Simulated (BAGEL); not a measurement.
**doublet [SeO2F2]+: levels of theory compared**

Wanted: a comparison of 3 runs (UHF/3-21G, ROHF/6-31G*, UHF/6-31G*) of doublet [SeO2F2]+. 

The results are computed with BAGEL 1.2.2.

1 further run of the same task is left out (set aside as unsound or not needed).

## 1. The molecule

[SeO2F2]+: 5 atoms, total charge +1, spin state doublet. As SMILES of the parent species, `O=[Se](=O)(F)F`. The shape comes from GFN2-xTB, which is rough for such elements, and wasn't checked as a minimum. That shape belongs to the parent species and isn't relaxed for this state.

Bond lengths: Se1–O2 1.518 Å, Se1–O3 1.519 Å, Se1–F4 1.767 Å, Se1–F5 1.767 Å. Angles: O2–Se1–O3 125.4°, O2–Se1–F4 108.6°, O2–Se1–F5 108.6°, O3–Se1–F4 108.6°, O3–Se1–F5 108.6°, F4–Se1–F5 91.9°.

## 2. A single-point energy at UHF/3-21G (density fitting with qzvpp-jkfit) (run 1)

Input file input.json:

```json
{ "bagel": [

{
  "title": "molecule",
  "basis": "3-21g",
  "df_basis": "qzvpp-jkfit",
  "angstrom": true,
  "geometry": [
    { "atom": "Se", "xyz": [       0.174960,      -0.000880,       0.121890 ] },
    { "atom": "O", "xyz": [      -0.026260,      -0.018290,       1.626600 ] },
    { "atom": "O", "xyz": [       1.517790,       0.012250,      -0.587010 ] },
    { "atom": "F", "xyz": [      -0.837620,       1.273230,      -0.566330 ] },
    { "atom": "F", "xyz": [      -0.828860,      -1.266310,      -0.595150 ] }
  ]
},

{
  "title": "uhf",
  "charge": 1,
  "nopen": 1
},

{
  "title": "print",
  "file": "orbitals.molden",
  "orbitals": true
}

]}
```

On the command line:

```bash
$ BAGEL_NUM_THREADS=1 BAGEL input.json > input.out
```

Output:

```text
* using 1 threads per process

  ===============================================================
  ===============================================================

  *** Geometry ***

  { "atom" : "Se", "xyz" : [      0.330626,     -0.001663,      0.230339 ] },
  { "atom" : "O", "xyz" : [     -0.049624,     -0.034563,      3.073829 ] },
  { "atom" : "O", "xyz" : [      2.868207,      0.023149,     -1.109288 ] },
  { "atom" : "F", "xyz" : [     -1.582872,      2.406056,     -1.070209 ] },
  { "atom" : "F", "xyz" : [     -1.566318,     -2.392979,     -1.124671 ] },

  Number of auxiliary basis functions:      574

  Since a DF basis is specified, we compute 2- and 3-index integrals:
    o Being stored without compression. Storage requirement is 0.015 GB

  Number of basis functions:       58
  Number of electrons      :       68

    * METHOD: MOLECULE                             0.22

  *** Open-shell HF ***

  === Nuclear Repulsion ===
   459.3289348827

      * DIIS with orbital gradients will be used.

  === UHF iteration (3-21g) ===
      0      -2734.09926078          0.05678902           0.12
      1      -2734.36644505          0.03602146           0.12
      2      -2734.43538203          0.02266780           0.12
[... 73 lines of this table left out ...]
     76      -2734.47704851          0.00000001           0.12
    * SCF iteration converged.

    * S^2 (UHF) is 0.8950

    * Permanent dipole moment:
           (   -0.355068,     0.001326,    -0.248178) a.u.

    * METHOD: UHF                                  9.50

    * METHOD: PRINT                                0.01

  ===============================================================
```

It took 9.9 s on 1 thread of Arm Neoverse V2, shared host; peak memory 0.11 GiB.

## 3. A single-point energy at ROHF/6-31G(d) (density fitting with qzvpp-jkfit, spherical functions) (run 2)

Input file input.json:

```json
{ "bagel" : [

{
  "title" : "molecule",
  "basis" : "6-31gs.json",
  "df_basis" : "qzvpp-jkfit",
  "angstrom" : true,
  "geometry" : [
    { "atom" : "Se", "xyz" : [    0.174960,   -0.000880,    0.121890 ] },
    { "atom" : "O", "xyz" : [   -0.026260,   -0.018290,    1.626600 ] },
    { "atom" : "O", "xyz" : [    1.517790,    0.012250,   -0.587010 ] },
    { "atom" : "F", "xyz" : [   -0.837620,    1.273230,   -0.566330 ] },
    { "atom" : "F", "xyz" : [   -0.828860,   -1.266310,   -0.595150 ] }
  ]
},
{
  "title" : "rohf",
  "charge" : 1,
  "nopen" : 1
},
{
  "title" : "print",
  "file" : "orbitals.molden",
  "orbitals" : true
}

]}
```

The basis set 6-31G* is read from a file made from the Basis Set Exchange's data (not shown).

On the command line:

```bash
$ BAGEL_NUM_THREADS=1 BAGEL input.json > input.out
```

Output:

```text
* using 1 threads per process

  ===============================================================
  ===============================================================

  *** Geometry ***

  { "atom" : "Se", "xyz" : [      0.330626,     -0.001663,      0.230339 ] },
  { "atom" : "O", "xyz" : [     -0.049624,     -0.034563,      3.073829 ] },
  { "atom" : "O", "xyz" : [      2.868207,      0.023149,     -1.109288 ] },
  { "atom" : "F", "xyz" : [     -1.582872,      2.406056,     -1.070209 ] },
  { "atom" : "F", "xyz" : [     -1.566318,     -2.392979,     -1.124671 ] },

  Number of auxiliary basis functions:      574

  Since a DF basis is specified, we compute 2- and 3-index integrals:
    o Being stored without compression. Storage requirement is 0.036 GB

  Number of basis functions:       88
  Number of electrons      :       68

    * METHOD: MOLECULE                             0.31

  *** Open-shell HF ***

  === Nuclear Repulsion ===
   459.3289348827

      * DIIS with orbital gradients will be used.

  === ROHF iteration (6-31gs.json) ===
      0      -2747.16018382          0.04356616           0.21
      1      -2747.30711973          0.03239179           0.21
      2      -2747.37118409          0.02369049           0.21
[... 35 lines of this table left out ...]
     38      -2747.44475585          0.00000001           0.20
    * SCF iteration converged.

    * S^2 (ROHF) is 0.7500

    * Permanent dipole moment:
           (   -0.469802,     0.002516,    -0.327448) a.u.

    * METHOD: ROHF                                 8.23

    * METHOD: PRINT                                0.01

  ===============================================================
```

Wall time 8.7 s (1 thread of Arm Neoverse V2, shared host); peak memory 0.15 GiB.

## 4. A single-point energy at UHF/6-31G(d) (density fitting with qzvpp-jkfit, spherical functions) (run 3)

Input file input.json:

```json
{ "bagel": [

{
  "title": "molecule",
  "basis": "6-31gs.json",
  "df_basis": "qzvpp-jkfit",
  "angstrom": true,
  "geometry": [
    { "atom": "Se", "xyz": [    0.174960,   -0.000880,    0.121890 ] },
    { "atom": "O", "xyz": [   -0.026260,   -0.018290,    1.626600 ] },
    { "atom": "O", "xyz": [    1.517790,    0.012250,   -0.587010 ] },
    { "atom": "F", "xyz": [   -0.837620,    1.273230,   -0.566330 ] },
    { "atom": "F", "xyz": [   -0.828860,   -1.266310,   -0.595150 ] }
  ]
},
{ "title": "uhf", "charge": 1, "nopen": 1 },
{ "title": "print", "file": "orbitals.molden", "orbitals": true }

]}
```

The basis set 6-31G* is read from a file made from the Basis Set Exchange's data (not shown).

On the command line:

```bash
$ BAGEL_NUM_THREADS=1 BAGEL input.json > input.out
```

Output:

```text
* using 1 threads per process

  ===============================================================
  ===============================================================

  *** Geometry ***

  { "atom" : "Se", "xyz" : [      0.330626,     -0.001663,      0.230339 ] },
  { "atom" : "O", "xyz" : [     -0.049624,     -0.034563,      3.073829 ] },
  { "atom" : "O", "xyz" : [      2.868207,      0.023149,     -1.109288 ] },
  { "atom" : "F", "xyz" : [     -1.582872,      2.406056,     -1.070209 ] },
  { "atom" : "F", "xyz" : [     -1.566318,     -2.392979,     -1.124671 ] },

  Number of auxiliary basis functions:      574

  Since a DF basis is specified, we compute 2- and 3-index integrals:
    o Being stored without compression. Storage requirement is 0.036 GB

  Number of basis functions:       88
  Number of electrons      :       68

    * METHOD: MOLECULE                             0.31

  *** Open-shell HF ***

  === Nuclear Repulsion ===
   459.3289348827

      * DIIS with orbital gradients will be used.

  === UHF iteration (6-31gs.json) ===
      0      -2747.16018382          0.04356616           0.21
      1      -2747.32275363          0.03248341           0.20
      2      -2747.39819376          0.02361191           0.21
[... 81 lines of this table left out ...]
     84      -2747.47601970          0.00000001           0.20
    * SCF iteration converged.

    * S^2 (UHF) is 0.8996

    * Permanent dipole moment:
           (   -0.460484,     0.002152,    -0.322805) a.u.

    * METHOD: UHF                                 17.57

    * METHOD: PRINT                                0.01

  ===============================================================
```

Wall time 18 s (1 thread of Arm Neoverse V2, shared host); peak memory 0.15 GiB.

## 5. The series

| run | level | energy (Eh) | ⟨S²⟩ | wall time |
| --- | --- | --- | --- | --- |
| 1 | UHF/3-21G (density fitting with qzvpp-jkfit) | -2734.477049 | 0.895 | 9.9 s |
| 2 | ROHF/6-31G* (density fitting with qzvpp-jkfit, spherical functions) | -2747.444756 | 0.750 | 8.7 s |
| 3 | UHF/6-31G* (density fitting with qzvpp-jkfit, spherical functions) | -2747.476020 | 0.900 | 18 s |

## 6. What came out

| quantity | value |
| --- | --- |
| run 3: total energy | -2747.47602 Eh |
| run 3: ⟨S²⟩ | 0.900 |

In words: Spin contamination of the reference: run 3 ⟨S²⟩ = 0.90, run 1 ⟨S²⟩ = 0.90. All runs together took 37 s, the longest 18 s.
